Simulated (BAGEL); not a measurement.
**CH7BSi2 (SMILES CB1[SiH2][SiH2]1): a chain of runs**

Aim: a single-point energy (HF/6-31G*), then the energy (NEVPT2(2,2)/6-31G*) of CH7BSi2. 

Program for the calculation: BAGEL 1.2.2.

2 further runs of the same task are left out: 2 set aside as unsound or not needed.

## (1) Starting point

The species is CH7BSi2 (11 atoms), meant as a singlet with charge 0. As SMILES, `CB1[SiH2][SiH2]1`. The C1–B2 distance was set to 2.506 Å, away from the relaxed value. At this shape a bond of the SMILES string is far longer than usual.

Bond lengths: B2–Si3 1.907 Å, B2–Si4 1.907 Å, C1–H5 1.092 Å, C1–H6 1.099 Å, C1–H7 1.092 Å, Si3–H8 1.482 Å, Si3–H9 1.489 Å, Si4–H10 1.489 Å, Si4–H11 1.482 Å. Angles: Si3–B2–Si4 83.2°, B2–Si3–H8 124.3°, B2–Si3–H9 125.0°, B2–Si4–H10 124.9°, B2–Si4–H11 124.3°, H8–Si3–H9 110.7°, H10–Si4–H11 110.7°, H5–C1–H6 106.2°, H5–C1–H7 109.2°, H6–C1–H7 106.2°. A long bond or contact: C1–B2 2.506 Å.

## (2) A single-point energy at HF/6-31G(d) (density fitting with svp-jkfit, spherical functions) (run 1)

input.json

```json
{ "bagel": [

{
  "title": "molecule",
  "basis": "6-31gs.json",
  "df_basis": "svp-jkfit",
  "geometry": [
    { "atom": "C", "xyz": [ -0.28701538,  5.14720767,  0.31966418 ] },
    { "atom": "B", "xyz": [ -0.85151059,  0.45920345, -0.03136945 ] },
    { "atom": "Si", "xyz": [  0.03552685, -2.17053943,  2.26653751 ] },
    { "atom": "Si", "xyz": [  0.39740940, -1.85741181, -2.49217081 ] },
    { "atom": "H", "xyz": [  0.52462199,  5.76760476,  2.11358119 ] },
    { "atom": "H", "xyz": [ -2.19072548,  5.97037237,  0.22820144 ] },
    { "atom": "H", "xyz": [  0.78049090,  5.98719093, -1.23463556 ] },
    { "atom": "H", "xyz": [ -0.90555676, -4.80236100,  2.09192682 ] },
    { "atom": "H", "xyz": [  1.65710084, -1.84323886,  4.54271263 ] },
    { "atom": "H", "xyz": [  2.34137067, -1.25251048, -4.43443132 ] },
    { "atom": "H", "xyz": [ -0.53139099, -4.48091859, -2.80473151 ] }
  ]
},
{
  "title": "hf"
},
{
  "title": "print",
  "file": "orbitals.molden",
  "orbitals": "true"
}

]}
```

The basis set 6-31G* is read from a file made from the Basis Set Exchange's data (not shown).

On the command line:

```bash
$ BAGEL_NUM_THREADS=1 BAGEL input.json > input.out
```

The log of the run:

```text
* using 1 threads per process

  ===============================================================
  ===============================================================

  *** Geometry ***

  { "atom" : "C", "xyz" : [     -0.287015,      5.147208,      0.319664 ] },
  { "atom" : "B", "xyz" : [     -0.851511,      0.459203,     -0.031369 ] },
  { "atom" : "Si", "xyz" : [      0.035527,     -2.170539,      2.266538 ] },
  { "atom" : "Si", "xyz" : [      0.397409,     -1.857412,     -2.492171 ] },
  { "atom" : "H", "xyz" : [      0.524622,      5.767605,      2.113581 ] },
  { "atom" : "H", "xyz" : [     -2.190725,      5.970372,      0.228201 ] },
  { "atom" : "H", "xyz" : [      0.780491,      5.987191,     -1.234636 ] },
  { "atom" : "H", "xyz" : [     -0.905557,     -4.802361,      2.091927 ] },
  { "atom" : "H", "xyz" : [      1.657101,     -1.843239,      4.542713 ] },
  { "atom" : "H", "xyz" : [      2.341371,     -1.252510,     -4.434431 ] },
  { "atom" : "H", "xyz" : [     -0.531391,     -4.480919,     -2.804732 ] },

  Number of auxiliary basis functions:      532

  Since a DF basis is specified, we compute 2- and 3-index integrals:
    o Being stored without compression. Storage requirement is 0.026 GB

  Number of basis functions:       78
  Number of electrons      :       46

    * METHOD: MOLECULE                             0.32

  *** RHF ***

  === Nuclear Repulsion ===
   167.6026663808

      * DIIS with orbital gradients will be used.

  === RHF iteration (6-31gs.json) ===
      0       -644.07773247          0.01468150           0.08
      1       -644.19358555          0.00818236           0.08
      2       -644.23220821          0.00205100           0.07
      3       -644.23689114          0.00066479           0.08
      4       -644.23728805          0.00024490           0.08
      5       -644.23739901          0.00007135           0.08
      6       -644.23740708          0.00001814           0.08
      7       -644.23740762          0.00000574           0.09
      8       -644.23740767          0.00000185           0.09
      9       -644.23740768          0.00000084           0.09
     10       -644.23740768          0.00000035           0.09
     11       -644.23740768          0.00000012           0.09
     12       -644.23740768          0.00000005           0.09
     13       -644.23740768          0.00000002           0.09
     14       -644.23740768          0.00000001           0.09
    * SCF iteration converged.

    * Permanent dipole moment:
           (   -0.006849,     0.301918,     0.019894) a.u.

    * METHOD: HF                                   1.46

    * METHOD: PRINT                                0.02

  ===============================================================
```

It took 1.9 s on 1 thread of Arm Neoverse V1, shared host; peak memory 0.14 GiB.

## (3) A single-point energy at NEVPT2(2,2)/6-31G(d) (density fitting with svp-jkfit, spherical functions) (run 2)

job.json

```json
{ "bagel" : [

{
  "title" : "molecule",
  "basis" : "6-31gs.json",
  "df_basis" : "svp-jkfit",
  "geometry" : [
    { "atom" : "C", "xyz" : [    -0.28701538,     5.14720767,     0.31966418 ] },
    { "atom" : "B", "xyz" : [    -0.85151059,     0.45920345,    -0.03136945 ] },
    { "atom" : "Si", "xyz" : [     0.03552685,    -2.17053943,     2.26653751 ] },
    { "atom" : "Si", "xyz" : [     0.39740940,    -1.85741181,    -2.49217081 ] },
    { "atom" : "H", "xyz" : [     0.52462199,     5.76760476,     2.11358119 ] },
    { "atom" : "H", "xyz" : [    -2.19072548,     5.97037237,     0.22820144 ] },
    { "atom" : "H", "xyz" : [     0.78049090,     5.98719093,    -1.23463556 ] },
    { "atom" : "H", "xyz" : [    -0.90555676,    -4.80236100,     2.09192682 ] },
    { "atom" : "H", "xyz" : [     1.65710084,    -1.84323886,     4.54271263 ] },
    { "atom" : "H", "xyz" : [     2.34137067,    -1.25251048,    -4.43443132 ] },
    { "atom" : "H", "xyz" : [    -0.53139099,    -4.48091859,    -2.80473151 ] }
  ]
},

{ "title" : "hf" },

{ "title" : "nevpt2", "nstate" : 1, "nact" : 2, "nclosed" : 22, "active" : [22, 26], "maxiter" : 200, "natocc" : true, "ncore" : 12 },

{ "title" : "print", "file" : "orbitals.molden", "orbitals" : true }

]}
```

The basis set 6-31G* is read from a file made from the Basis Set Exchange's data (not shown).

On the command line:

```bash
$ BAGEL_NUM_THREADS=1 BAGEL job.json > job.out
```

The log of the run:

```text
* using 1 threads per process

  ===============================================================
  ===============================================================

  *** Geometry ***

  { "atom" : "C", "xyz" : [     -0.287015,      5.147208,      0.319664 ] },
  { "atom" : "B", "xyz" : [     -0.851511,      0.459203,     -0.031369 ] },
  { "atom" : "Si", "xyz" : [      0.035527,     -2.170539,      2.266538 ] },
[... 7 lines of this table left out ...]
  { "atom" : "H", "xyz" : [     -0.531391,     -4.480919,     -2.804732 ] },

  Number of auxiliary basis functions:      532

  Since a DF basis is specified, we compute 2- and 3-index integrals:
    o Being stored without compression. Storage requirement is 0.026 GB

  Number of basis functions:       78
  Number of electrons      :       46

    * METHOD: MOLECULE                             0.31

  *** RHF ***

[... 11 lines left out ...]
    * SCF iteration converged.
[... 1 line left out ...]
    * Permanent dipole moment:
[... 22 lines left out ...]
      0  0      -644.24563716     1.19e-03      0.03

      1  0      -644.27361776     2.57e-03      0.41
[... 19 lines of this table left out ...]
     11  0      -644.27793982     3.38e-09      0.31

    * Second-order optimization converged. *

     guess   0:   closed 1.                   open ..

  === FCI iteration ===

      0  0      -644.23506270     7.35e-02      0.00
      1  0      -644.27793974     8.98e-05      0.00
      2  0 *    -644.27793982     8.33e-17      0.00

     * ci vector, state   0, <S^2> = 0.0000
       2.     0.9599862121
       .2    -0.2800472685

  === DF-NEVPT2 calculation ===

    * 3-index integral transformation done
    * assembly done

      NEVPT2 correlation energy:   -0.3490422605      0.13

          (+0)     -0.2763283751
          (+0)'    -0.0212708025
          (+1)     -0.0098832337
          (+1)'    -0.0000000000
          (+2)     -0.0004505183
          (-1)     -0.0386219987
          (-1)'     0.0000000000
          (-2)     -0.0024873322

      NEVPT2 total energy:       -644.6269820781

    * METHOD: NEVPT2                               4.76

    * METHOD: PRINT                                0.02

  ===============================================================
```

It took 6.9 s on 1 thread of Arm Neoverse V1, shared host; peak memory 0.14 GiB.

## (4) Summary of results

| quantity | value |
| --- | --- |
| run 1, HF/6-31G*: total energy | -644.23741 Eh |
| run 1, HF/6-31G*: dipole moment | 0.77 D |
| run 1, HF/6-31G*: HOMO energy | -7.96 eV |
| run 1, HF/6-31G*: LUMO energy | 1.71 eV |
| run 1, HF/6-31G*: HOMO–LUMO gap | 9.67 eV |
| run 2, NEVPT2(2,2)/6-31G*: total energy | -644.62698 Eh |

One bond (run 1, HF/6-31G*) is far stretched, which a spin-restricted single reference describes badly; a broken-symmetry solution may lie lower.
